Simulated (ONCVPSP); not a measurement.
**An ONCV potential for nitrogen, from input to tests**

Aim: build the potential from the settings below, then test how well it stands in for the atom: other configurations, scattering, ghost states and the plane-wave cutoff that it needs.

Method: ONCVPSP 4.0.1.1 (patched build), PBE, scalar-relativistic.

## Step 1: Starting point

The settings as typed:

```
element                 : nitrogen (N, Z = 7)
type                    : optimised norm-conserving Vanderbilt (ONCV)
frozen core             : [He]
valence charge          : 5
reference configuration : 2s2 2p3
partial waves           : 2s: rc 1.05 bohr, ncon 4, nbas 7, qcut 7 1/bohr, 1 projector; 2p: rc 1.05 bohr, ncon 4, nbas 8, qcut 6.5 1/bohr, local; d scattering state at 0.22 Ha: rc 1.05 bohr, ncon 4, nbas 7, qcut 10.9 1/bohr, 1 projector
local potential         : the p channel
core correction         : Teter function fitted to the true core (icmod 2), fcfact 0.35
```

## Step 2: Generation

File N.dat:

```
# ATOM AND REFERENCE CONFIGURATION
# atsym  z   nc   nv     iexc    psfile
  N 7.00    1    2        4      upf
#
#   n    l    f
    1    0    2.00
    2    0    2.00
    2    1    3.00
#
# PSEUDOPOTENTIAL AND OPTIMIZATION
# lmax
    2
#
#   l,   rc,      ep,       ncon, nbas, qcut
    0    1.05    0.00    4    7    7.00
    1    1.05    0.00    4    8    6.50
    2    1.05    0.22    4    7   10.90
#
# LOCAL POTENTIAL
# lloc, lpopt,  rc(5),   dvloc0
    1    5    1.05    0.00
#
# VANDERBILT-KLEINMAN-BYLANDER PROJECTORs
# l, nproj, debl
    0    1    3.00
    1    0    3.50
    2    1    3.80
#
# MODEL CORE CHARGE
# icmod, fcfact, rcfact
    2    0.35    0.70
#
# LOG DERIVATIVE ANALYSIS
# epsh1, epsh2, depsh
   -2.00    5.00    0.02
#
# OUTPUT GRID
# rlmax, drl
    6.00    0.01
#
# TEST CONFIGURATIONS
# ncnf
    4
# nvcnf
#   n    l    f
    2
    2    0    2.00
    2    1    2.00
#
    2
    2    0    2.00
    2    1    1.00
#
    2
    2    0    2.00
    2    1    0.00
#
    2
    2    0    1.00
    2    1    3.00
#
```

Launch:

```bash
$ oncvpsp.x < N.dat > N.out
```

Output in N.out (without the consistency checks and plot data):

```text
ONCVPSP  (Optimized Norm-Conservinng Vanderbilt PSeudopotential)
scalar-relativistic version 4.0.1.1, modified

#   n    l    f        energy (Ha)
    1    0    2.00    -1.4138222E+01
    2    0    2.00    -6.8290674E-01
    2    1    3.00    -2.6054783E-01

Reference configufation results
  iterations    23
  all-electron total energy (Ha)   -5.44530351D+01

Begin loop to  construct optimized pseudo wave functions
and semi-local pseudopoentials for all angular momenta

Calculating optimized projector #   1

 for l=   0

    Fraction of norm inside rc  0.371724
    Optimizing pswf for qcut=   7.01 a_B^-1,  ecut=  24.56 Ha
    Residual kinetic energy error=  1.24D-03 Ha

    Energy error per electron        Cutoff
         Ha          eV             Ha
         0.01000     0.27211       16.50
         0.00100     0.02721       25.82
         0.00010     0.00272       93.47
         0.00001     0.00027      114.26

Calculating optimized projector #   1

 for l=   1

    Fraction of norm inside rc  0.355363
    Optimizing pswf for qcut=   6.49 a_B^-1,  ecut=  21.06 Ha
    Residual kinetic energy error=  1.67D-02 Ha

    Energy error per electron        Cutoff
         Ha          eV             Ha
         0.01000     0.27211       23.93
         0.00100     0.02721      150.33
         0.00010     0.00272      186.91
         0.00001     0.00027      246.82

   Wellstate for l =  2  n =  3
     eigenvalue =   0.2200
     asymptotic potential =   0.7200
     half-point radius =  9.6436

Calculating optimized projector #   1

 for l=   2

    Fraction of norm inside rc  0.000573
    Optimizing pswf for qcut=  10.91 a_B^-1,  ecut=  59.52 Ha
    Residual kinetic energy error=  6.63D-09 Ha

    Energy error per electron        Cutoff
         Ha          eV             Ha
         0.01000     0.27211        0.85
         0.00100     0.02721        3.03
         0.00010     0.00272        8.99
         0.00001     0.00027       19.70

Construct Vanderbilt / Kleinmman-Bylander projectors

Model core correction analysis
  based on d2Exc/dn_idn_j

d2excae - all-electron derivatives

   -5.195951D-02   -4.408260D-02
   -4.408555D-02   -4.150166D-02

d2excps - pseudofunction derivatives with no core correction

   -5.115537D-02   -4.591370D-02
   -4.591540D-02   -4.414699D-02

rms 2nd derivative error    1.893782E-03

amplitude prefactor, scale prefactor
    7.3773    1.2691

d2excps - pseudofunction derivatives with core correction

   -5.119092D-02   -4.594703D-02
   -4.594916D-02   -4.418993D-02

rms 2nd derivative error    1.921370E-03

Pseudoatom total energy   -9.668409

Diagnostic tests using Vanderbilt-Kleinman-Bylander pseudopotentials
  1 or more projectors used as specified by nproj input data

   l    rcore       rmatch      e in        delta e   norm test  slope test

   0   1.0519859   1.0839265  -0.6829067  -0.0000105   0.9999987   1.0000559

   1   1.0519859   1.0839265  -0.2605478  -0.0000031   1.0000007   1.0000316

   2   1.0519859   1.0839265   0.2200000   0.0000383   1.0000023   1.0000023

 Testing for bound ghosts
   n   l    E NL Schr. Eq   E Basis Diag.   E Cutoff

   1   0       -0.682917       -0.653175    112.98

 Testing for highly-localized positive-energy ghosts
       l    <radius>/rc     E Basis Diag.   E Cutoff

Test configuration 0

   n   l     f        eae           eps        diff
   1   0  2.0000  -14.13822183
   2   0  2.0000   -0.68290674   -0.68291722   -1.05D-05
   2   1  3.0000   -0.26054783   -0.26055089   -3.06D-06

    Total energies and differences
      AE_ref= -5.44530351D+01  AE_tst= -5.44530351D+01  dif=  0.00D+00
      PS_ref= -9.66840944D+00  PS_tst= -9.66840944D+00  dif= -3.55D-15
      PSP excitation error=  3.55D-15

Test configuration 1

   n   l     f        eae           eps        diff
   1   0  2.0000  -14.76144207
   2   0  2.0000   -1.19296401   -1.19343102   -4.67D-04
   2   1  2.0000   -0.76027961   -0.75949518    7.84D-04

    Total energies and differences
      AE_ref= -5.44530351D+01  AE_tst= -5.39535657D+01  dif=  4.99D-01
      PS_ref= -9.66840944D+00  PS_tst= -9.16912808D+00  dif=  4.99D-01
      PSP excitation error=  1.88D-04

Test configuration 2

   n   l     f        eae           eps        diff
   1   0  2.0000  -15.57681778
   2   0  2.0000   -1.80659260   -1.80541026    1.18D-03
   2   1  1.0000   -1.37852229   -1.37195144    6.57D-03

    Total energies and differences
      AE_ref= -5.44530351D+01  AE_tst= -5.28932188D+01  dif=  1.56D+00
      PS_ref= -9.66840944D+00  PS_tst= -8.11172964D+00  dif=  1.56D+00
      PSP excitation error=  3.14D-03

Test configuration 3

   n   l     f        eae           eps        diff
   1   0  2.0000  -16.56788995
   2   0  2.0000   -2.50354763   -2.49323937    1.03D-02

    Total energies and differences
      AE_ref= -5.44530351D+01  AE_tst= -5.11629894D+01  dif=  3.29D+00
      PS_ref= -9.66840944D+00  PS_tst= -6.39625279D+00  dif=  3.27D+00
      PSP excitation error=  1.79D-02

Test configuration 4

   n   l     f        eae           eps        diff
   1   0  2.0000  -14.76836705
   2   0  1.0000   -1.19709704   -1.19780785   -7.11D-04
   2   1  3.0000   -0.76390853   -0.76494550   -1.04D-03

    Total energies and differences
      AE_ref= -5.44530351D+01  AE_tst= -5.35206244D+01  dif=  9.32D-01
      PS_ref= -9.66840944D+00  PS_tst= -8.73572566D+00  dif=  9.33D-01
      PSP excitation error= -2.73D-04
```

Run time: 2.5 s. Hardware: 1 thread of Neoverse-N1, shared host.

All-electron and pseudo partial waves u(r) = r·R(r), from the program's wave files:

```
r (bohr)    2s AE   2s PS
   0.053  -0.2924  0.0398
   0.105  -0.3848  0.0807
   0.158  -0.3609  0.1258
   0.210  -0.2717  0.1741
   0.262  -0.1488  0.2265
   0.315  -0.0095  0.2836
   0.368   0.1309  0.3438
   0.420   0.2620  0.4053
   0.473   0.3844  0.4698
   0.525   0.4913  0.5342
   0.578   0.5862  0.5999
   0.630   0.6653  0.6627
   0.683   0.7320  0.7225
   0.735   0.7847  0.7747
   0.788   0.8263  0.8190
   0.840   0.8565  0.8525
   0.893   0.8776  0.8760
   0.945   0.8898  0.8895
   0.998   0.8950  0.8950
   1.050   0.8938  0.8938
   1.102   0.8874  0.8874
   1.155   0.8763  0.8763
   1.208   0.8614  0.8614
   1.260   0.8438  0.8438
   1.313   0.8233  0.8234
   1.365   0.8014  0.8014
```

Densities times 4π (e/bohr³); a dash where the program caps the true core:

```
r (bohr)  pseudo valence  true core  model core
   0.053           1.212          –          42
   0.158           2.039          –          34
   0.262           3.487          –       22.22
   0.368           4.899      17.89       11.31
   0.473           5.804      4.676       4.382
   0.578           6.233      1.249       1.196
   0.683           6.017     0.3412       0.196
   0.788           5.194    0.09438     0.01114
   0.893           4.244    0.02636   0.0002596
   0.998           3.445   0.007442   0.0007627
   1.102           2.771    0.00215   7.296e-05
   1.208            2.19  0.0006085   2.355e-05
   1.313           1.719  0.0001759   3.095e-05
```

## Step 3: Transferability, from the output's test configurations

Excitation and ionisation energies from 2s2 2p3, with the error of the potential.

```tsv
valence configuration	charge	ΔE all-electron (eV)	error AE − PS (meV)
2s2 2p2	+1	13.591	+5.1
2s2 2p1	+2	42.445	+85
2s2 2p0	+3	89.527	+487
2s1 2p3	+1	25.372	-7.4
```

## Step 4: Does it scatter like the atom?

Taken from the files of the generation run. The phase is arctan(r·R′/R) of the radial function R, unwrapped, with energies in Ha. A pole is an energy at which the radial function vanishes at the test radius. The pseudo phase is shifted by a multiple of π to meet the all-electron one at the reference energy. Levels narrower than the energy grid can be missing from the poles. The last column is the largest difference on the grid between −0.5 and +0.5 Ha.

| channel | radius (bohr) | reference (Ha) | poles AE | poles PS | window around the reference with phases within 0.05 rad (Ha) | largest difference near zero (rad) |
| --- | --- | --- | --- | --- | --- | --- |
| s | 1.06 | -0.68 | 3.86 | 3.77 | the whole range | 0.001 |
| p | 1.06 | -0.26 | 2.77 | 3.11 | below 3.7 | 0.003 |
| d | 1.06 | 0.22 | none | none | below 3.6 | 0.000 |

Phases (rad) along the scan:

```
E (Ha)    p AE    p PS    d AE    d PS
 -1.98   0.417   0.439   1.078   1.076
 -1.62   0.186   0.205   1.047   1.046
 -1.26  -0.097  -0.084   1.012   1.011
 -0.90  -0.397  -0.392   0.971   0.970
 -0.54  -0.670  -0.669   0.922   0.921
 -0.18  -0.889  -0.889   0.864   0.864
  0.18  -1.056  -1.054   0.793   0.793
  0.54  -1.182  -1.178   0.708   0.707
  0.90  -1.279  -1.272   0.602   0.601
  1.26  -1.357  -1.345   0.472   0.469
  1.62  -1.420  -1.405   0.314   0.306
  1.98  -1.474  -1.454   0.128   0.113
  2.34  -1.521  -1.496  -0.079  -0.103
  2.70  -1.563  -1.533  -0.291  -0.325
  3.06  -1.602  -1.566  -0.492  -0.534
  3.42  -1.640  -1.597  -0.668  -0.716
  3.78  -1.678  -1.625  -0.815  -0.867
  4.14  -1.716  -1.653  -0.936  -0.990
  4.50  -1.757  -1.679  -1.034  -1.089
  4.86  -1.801  -1.706  -1.115  -1.171
```

## Step 5: Convergence and ghost test

Read off the output, the cutoffs (Ha) at which the residual kinetic energy of the hardest occupied pseudo-wave falls to 1 and 0.1 mHa per electron: 150 Ha and 187 Ha.

The program's own ghost test: no bound ghost flagged; no localised positive-energy state flagged.

Cutoff (Ha) at which the first wave of each channel reaches a given error (Ha per electron):

```
  error      s      p     d
1.0e-02   16.5   23.9   0.9
3.2e-03   20.9   56.5   1.5
1.0e-03   25.8  150.3   3.0
3.2e-04   53.1  172.6   5.4
1.0e-04   93.5  186.9   9.0
3.2e-05  105.7  199.5  13.7
1.0e-05  114.3  246.8  19.7
```

## Step 6: Outcome

| quantity | value |
| --- | --- |
| cutoffs for 1 and 0.1 mHa per electron, occupied waves | 150 Ha and 187 Ha |
| bound ghosts | none found |
| GHOST(+) flags | none at low energy |
| largest test error (AE − PS) | +487 meV, for 2s2 2p0 |
| largest phase difference near zero energy, channels read | 0.003 rad |
| rms error of d²Exc/dn², without and with the model core | 1.89 and 1.92 mHa |

In words: By total energies transferability is poor: the largest error is 487 meV on 89.5 eV, for 2s2 2p0. That test lies far up in energy; among those under 40 eV, nearer to bonding, the largest error is 7.4 meV. The potential is very hard: the looser tolerance needs 150 Ha. At the looser tolerance the 2p wave is the slowest; 2s needs 26 Ha. It is free of bound ghosts as far as tested. Near zero energy the phases of the channels with partial waves agree within 0.003 rad. These are tests on the free atom; a crystal test is still owed.
